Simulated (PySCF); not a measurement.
# C₆H₆MoN₆ (+3): ligand-field states, part 2 of 2

PySCF 2.14.0. Atoms count from 0.

### Step 6. Ligand-field states: state-averaged CASSCF (axial bond length × 1.1)

What the job is given:

```
{"job": {"kind": "lf", "basis": {"metal": "x2c-TZVPall", "ligand": "x2c-SVPall"}, "nevpt": true, "reuse": true}, "charge": 3, "metal": "Mo", "open_shell": "d3"}
Mo     0.000000     0.000000     0.000000
N      0.000000     0.000000     2.321000
C      0.000000     0.000000     3.471000
H      0.000000     0.000000     4.551000
N      0.000000     0.000000    -2.321000
C      0.000000     0.000000    -3.471000
H      0.000000     0.000000    -4.551000
N      2.110000     0.000000     0.000000
C      3.260000     0.000000     0.000000
H      4.340000     0.000000     0.000000
N     -2.110000     0.000000     0.000000
C     -3.260000     0.000000     0.000000
H     -4.340000     0.000000     0.000000
N      0.000000     2.110000     0.000000
C      0.000000     3.260000     0.000000
H      0.000000     4.340000     0.000000
N     -0.000000    -2.110000     0.000000
C     -0.000000    -3.260000     0.000000
H     -0.000000    -4.340000     0.000000
```

Level: state-averaged CASSCF of the metal d shell, SC-NEVPT2 on the averaged canonical orbitals, state-interaction spin-orbit coupling.

The program printed:

```text
basis functions 261, electrons 123, active (3e, 5o)
start from the orbitals of the previous structure
stage 1: DIIS on the effective Fock matrix, level shift 0.30
cycle   1  E = -4601.5402213230  dE = -4.602e+03  max|g| = 2.285e+00
cycle   2  E = -4602.2961723198  dE = -7.560e-01  max|g| = 2.558e-01
cycle   3  E = -4602.3245949100  dE = -2.842e-02  max|g| = 5.736e-02
cycle   4  E = -4602.3269105121  dE = -2.316e-03  max|g| = 1.127e-02
cycle   5  E = -4602.3272575184  dE = -3.470e-04  max|g| = 4.239e-03
cycle   6  E = -4602.3273150036  dE = -5.749e-05  max|g| = 2.225e-03
cycle   7  E = -4602.3273275963  dE = -1.259e-05  max|g| = 1.215e-03
cycle   8  E = -4602.3273308674  dE = -3.271e-06  max|g| = 4.889e-04
cycle   9  E = -4602.3273315173  dE = -6.500e-07  max|g| = 2.488e-04
cycle  10  E = -4602.3273316203  dE = -1.030e-07  max|g| = 1.301e-04
cycle  11  E = -4602.3273316408  dE = -2.046e-08  max|g| = 8.076e-05
cycle  12  E = -4602.3273316475  dE = -6.676e-09  max|g| = 4.521e-05
cycle  13  E = -4602.3273316503  dE = -2.814e-09  max|g| = 2.912e-05
cycle  14  E = -4602.3273316514  dE = -1.076e-09  max|g| = 1.678e-05
cycle  15  E = -4602.3273316518  dE = -4.120e-10  max|g| = 9.912e-06
converged average energy = -4602.3273316518

 mult deg   label        CASSCF/cm-1   NEVPT2/cm-1
   4   1   4B1g                0.0           0.0
   2   1   2B1g            13374.3       11725.9
   2   1   2A1g            13456.9       11808.9
   2   2   2Eg             13874.7       12121.4
   2   1   2A2g            13936.3       12207.9
   2   2   2Eg             21107.1       18583.2
   2   1   2B2g            21328.0       18880.5
   4   2   4Eg             23722.8       26286.0
   4   1   4A2g            29311.9       30656.7
   2   1   2A1g            35023.2       36001.8
   4   1   4B2g            32973.6       36174.8
   2   2   2Eg             36101.0       36894.3
   2   2   2Eg             38196.2       38477.8
   2   1   2A2g            39671.2       40032.7
   2   1   2B1g            40712.4       40931.4
   4   2   4Eg             39704.8       41270.7
   2   1   2B2g            41995.2       42180.2
   2   1   2A1g            44770.4       45856.0
   2   1   2B2g            48290.5       47833.0
   2   1   2A2g            47490.1       48280.2
   2   2   2Eg             49602.4       49726.6
   2   1   2B1g            54380.5       53137.8
   2   2   2Eg             54660.1       53199.6
   2   1   2A1g            57852.2       54430.6
   4   2   4Eg             58136.9       62809.9
   4   1   4A2g            58488.1       63122.1
   2   1   2B1g            66514.9       63491.0
   2   1   2B2g            61467.1       63511.4
   2   2   2Eg             66654.3       69572.1
   2   1   2A2g            68168.1       71649.0
   2   2   2Eg             70909.2       73465.5
   2   2   2Eg             73627.6       74845.7
   2   1   2A2g            74157.8       75754.2
   2   2   2Eg             90586.4       89912.5
   2   1   2B2g            98594.2       96463.5
   2   1   2B1g            96273.6       99838.6
   2   1   2A1g           105794.7      110056.2

spin-orbit levels / cm-1
      0.00  x2  4B1g 1.00
      1.91  x2  4B1g 1.00
  11692.34  x2  2B1g 0.97
  11764.84  x2  2A1g 0.97
  12003.81  x2  2Eg 0.97
  12122.84  x2  2A2g 0.59 2Eg 0.39
  12256.04  x2  2Eg 0.59 2A2g 0.40
  18599.00  x2  2Eg 0.98
  18713.39  x2  2Eg 0.83 2B2g 0.15
  19007.47  x2  2B2g 0.83 2Eg 0.16
  26008.95  x2  4Eg 0.99
  26221.02  x2  4Eg 0.99
  26446.21  x2  4Eg 0.99
  26701.54  x2  4Eg 0.99
  30752.86  x2  4A2g 0.98
  30756.23  x2  4A2g 0.99
  36019.33  x2  2A1g 0.91 2Eg 0.07
  36158.81  x2  4B2g 0.98
  36200.54  x2  4B2g 0.97
  36886.20  x2  2Eg 0.97
  36994.48  x2  2Eg 0.90 2A1g 0.07
  38439.67  x2  2Eg 0.97
  38695.54  x2  2Eg 0.98
  40157.55  x2  2A2g 0.98
  41021.24  x2  2B1g 0.95
  41084.98  x2  4Eg 0.99
  41279.30  x2  4Eg 0.99
  41427.74  x2  4Eg 0.98
  41585.03  x2  4Eg 0.96
  42266.01  x2  2B2g 0.97
```

It took 44 s on 1 thread of Arm Neoverse V1, shared host; peak memory 0.79 GiB.

Warnings kept with the result: strongly covalent, metal-shell active space is small for this complex.

In short:

| quantity | value |
| --- | --- |
| spin-orbit constant ζ | 708 cm⁻¹ |

Powder susceptibility:

| T (K) | χT (cm³ K/mol) | μ(eff) |
| --- | --- | --- |
| 2 | 1.685 | 3.67 |
| 20 | 1.783 | 3.78 |
| 100 | 1.788 | 3.78 |
| 300 | 1.796 | 3.79 |

### Step 7. Ligand-field states: state-averaged CASSCF (axial bond length × 1.2)

The job, as its differences from that of step 6:

```diff
@@ -2,8 +2,8 @@
 Mo     0.000000     0.000000     0.000000
-N      0.000000     0.000000     2.321000
-C      0.000000     0.000000     3.471000
-H      0.000000     0.000000     4.551000
-N      0.000000     0.000000    -2.321000
-C      0.000000     0.000000    -3.471000
-H      0.000000     0.000000    -4.551000
+N      0.000000     0.000000     2.532000
+C      0.000000     0.000000     3.682000
+H      0.000000     0.000000     4.762000
+N      0.000000     0.000000    -2.532000
+C      0.000000     0.000000    -3.682000
+H      0.000000     0.000000    -4.762000
 N      2.110000     0.000000     0.000000
```

With the program's defaults for keys left out, this is: state-averaged CASSCF of the metal d shell, SC-NEVPT2 on the averaged canonical orbitals, state-interaction spin-orbit coupling.

The program printed:

```text
basis functions 261, electrons 123, active (3e, 5o)
start from the orbitals of the previous structure
stage 1: DIIS on the effective Fock matrix, level shift 0.30
cycle   1  E = -4600.9771964221  dE = -4.601e+03  max|g| = 2.567e+00
cycle   2  E = -4602.2618190938  dE = -1.285e+00  max|g| = 3.285e-01
cycle   3  E = -4602.3207682759  dE = -5.895e-02  max|g| = 8.579e-02
cycle   4  E = -4602.3266253908  dE = -5.857e-03  max|g| = 1.990e-02
cycle   5  E = -4602.3277126291  dE = -1.087e-03  max|g| = 8.880e-03
cycle   6  E = -4602.3279138100  dE = -2.012e-04  max|g| = 4.331e-03
cycle   7  E = -4602.3279569422  dE = -4.313e-05  max|g| = 2.196e-03
cycle   8  E = -4602.3279671852  dE = -1.024e-05  max|g| = 9.465e-04
cycle   9  E = -4602.3279692543  dE = -2.069e-06  max|g| = 5.634e-04
cycle  10  E = -4602.3279696000  dE = -3.457e-07  max|g| = 2.949e-04
cycle  11  E = -4602.3279696865  dE = -8.644e-08  max|g| = 1.843e-04
cycle  12  E = -4602.3279697222  dE = -3.572e-08  max|g| = 1.006e-04
cycle  13  E = -4602.3279697352  dE = -1.297e-08  max|g| = 6.343e-05
cycle  14  E = -4602.3279697399  dE = -4.766e-09  max|g| = 3.533e-05
cycle  15  E = -4602.3279697418  dE = -1.844e-09  max|g| = 1.996e-05
cycle  16  E = -4602.3279697426  dE = -8.304e-10  max|g| = 1.051e-05
cycle  17  E = -4602.3279697428  dE = -2.547e-10  max|g| = 5.246e-06
converged average energy = -4602.3279697428

 mult deg   label        CASSCF/cm-1   NEVPT2/cm-1
   4   1   4B1g                0.0           0.0
   2   1   2B1g            13477.4       11867.7
   2   1   2A1g            13562.9       11930.9
   2   2   2Eg             13987.5       12299.1
   2   1   2A2g            14072.6       12404.3
   4   2   4Eg             16681.4       18440.4
   2   2   2Eg             20708.4       18502.8
   2   1   2B2g            20964.7       18854.2
   4   1   4A2g            21316.8       22153.6
   2   1   2A1g            28419.1       28525.8
   2   2   2Eg             29223.6       29360.3
   2   2   2Eg             31802.7       30969.1
   2   1   2A2g            32895.4       32552.4
   2   1   2B1g            34198.7       33519.5
   2   1   2B2g            35472.0       34491.9
   4   1   4B2g            33048.4       36081.2
   4   2   4Eg             39664.0       41488.7
   2   1   2A1g            42661.7       42631.0
   2   1   2B2g            46949.5       47716.9
   2   1   2A2g            47295.8       48187.3
   2   1   2B2g            48896.2       48627.6
   2   2   2Eg             49720.1       49981.9
   2   1   2A1g            53191.1       50294.0
   2   1   2B1g            54254.8       53257.2
   2   2   2Eg             54917.3       54327.3
   4   2   4Eg             51432.4       54872.8
   2   2   2Eg             56037.4       55327.5
   4   1   4A2g            51953.3       55651.2
   2   1   2A2g            61556.9       64139.5
   2   1   2B1g            66071.0       64221.8
   2   2   2Eg             63704.0       65501.3
   2   2   2Eg             65574.0       66605.0
   2   1   2A2g            67247.8       68059.6
   2   1   2B1g            83649.1       84610.6
   2   2   2Eg             89670.2       89445.7
   2   1   2B2g            99763.2       97308.8
   2   1   2A1g            98998.9      102412.0

spin-orbit levels / cm-1
      0.00  x2  4B1g 1.00
      5.25  x2  4B1g 1.00
  11816.70  x2  2B1g 0.96 2Eg 0.03
  11835.43  x2  2A1g 0.96
  12122.53  x2  2Eg 0.95
  12316.96  x2  2A2g 0.81 2Eg 0.17
  12453.87  x2  2Eg 0.80 2A2g 0.17
  17881.74  x2  4Eg 0.79 2B2g 0.18
  18250.82  x2  4Eg 0.83 2Eg 0.14
  18420.98  x2  2Eg 0.69 4Eg 0.28
  18710.05  x2  2Eg 0.81 4Eg 0.17
  18729.82  x2  4Eg 0.72 2Eg 0.27
  18967.67  x2  4Eg 0.96
  19271.28  x2  2B2g 0.79 4Eg 0.19
  22300.95  x2  4A2g 0.97
  22337.37  x2  4A2g 0.97
  28554.22  x2  2A1g 0.90 2Eg 0.09
  29339.26  x2  2Eg 0.98
  29521.56  x2  2Eg 0.88 2A1g 0.09
  30991.06  x2  2Eg 0.97
  31135.40  x2  2Eg 0.98
  32698.05  x2  2A2g 0.98
  33608.08  x2  2B1g 0.98
  34570.26  x2  2B2g 0.99
  36098.91  x2  4B2g 0.97
  36125.20  x2  4B2g 0.99
  41231.22  x2  4Eg 0.92 2A1g 0.07
  41506.46  x2  4Eg 0.98
  41648.42  x2  4Eg 0.99
  41788.21  x2  4Eg 0.99
```

Wall time 49 s (1 thread of Arm Neoverse V1, shared host); peak memory 0.79 GiB.

Warnings kept with the result: strongly covalent, metal-shell active space is small for this complex.

Key values:

| quantity | value |
| --- | --- |
| spin-orbit constant ζ | 709 cm⁻¹ |

Powder susceptibility:

| T (K) | χT (cm³ K/mol) | μ(eff) |
| --- | --- | --- |
| 2 | 1.395 | 3.34 |
| 20 | 1.745 | 3.74 |
| 100 | 1.760 | 3.75 |
| 300 | 1.772 | 3.76 |

### Step 8. Ligand field across the series

From the NEVPT2 states (cm⁻¹; the spread is that of the fitted one-electron ligand-field levels):

| step | setting | ground state | next state | orbital spread | Racah B | ζ | μ(eff), 300 K |
| --- | --- | --- | --- | --- | --- | --- | --- |
| 2 | as given | 4A2g | 2Eg at 11402 | 35728 | 620 | 700 | 3.81 |
| 3 | axial bond length × 0.9 | 4B1g | 2A1g at 10406 | 49097 | 599 | 674 | 3.82 |
| 4 | axial bond length × 0.95 | 4B1g | 2A1g at 11000 | 42037 | 621 | 691 | 3.82 |
| 5 | axial bond length × 1.05 | 4B1g | 2B1g at 11594 | 35547 | 646 | 706 | 3.80 |
| 6 | axial bond length × 1.1 | 4B1g | 2B1g at 11726 | 35661 | 668 | 708 | 3.79 |
| 7 | axial bond length × 1.2 | 4B1g | 2B1g at 11868 | 36156 | 692 | 709 | 3.76 |

### Step 9. Summary of results

This closing draws on all 2 parts.

| quantity | value |
| --- | --- |
| spin-orbit constant ζ (step 2, state-averaged CASSCF) | 700 cm⁻¹ |
| ground multiplicity, μ(eff) at 300 K (step 2, 6 donors at 2.11 Å) | 4, 3.81 μB |
| ground multiplicity, μ(eff) at 300 K (step 3, 6 donors at 1.90 to 2.11 Å) | 4, 3.82 μB |
| ground multiplicity, μ(eff) at 300 K (step 4, 6 donors at 2.00 to 2.11 Å) | 4, 3.82 μB |
| ground multiplicity, μ(eff) at 300 K (step 5, 6 donors at 2.11 to 2.22 Å) | 4, 3.80 μB |
| ground multiplicity, μ(eff) at 300 K (step 6, 6 donors at 2.11 to 2.32 Å) | 4, 3.79 μB |
| ground multiplicity, μ(eff) at 300 K (step 7, 6 donors at 2.11 to 2.53 Å) | 4, 3.76 μB |

**Reading.** In step 2, χT goes from 1.81 at 2 K to 1.81 cm³ K/mol at 300 K: nearly flat, so one level governs the whole range. The spread of the ligand-field levels runs from 35547 cm⁻¹ (axial bond length × 1.05) to 49097 cm⁻¹ (axial bond length × 0.9); μ(eff) at 300 K: 3.76 to 3.82 μB. The bonding is strongly covalent, and an active space of the metal's shell alone is small for it, so these values are rough.
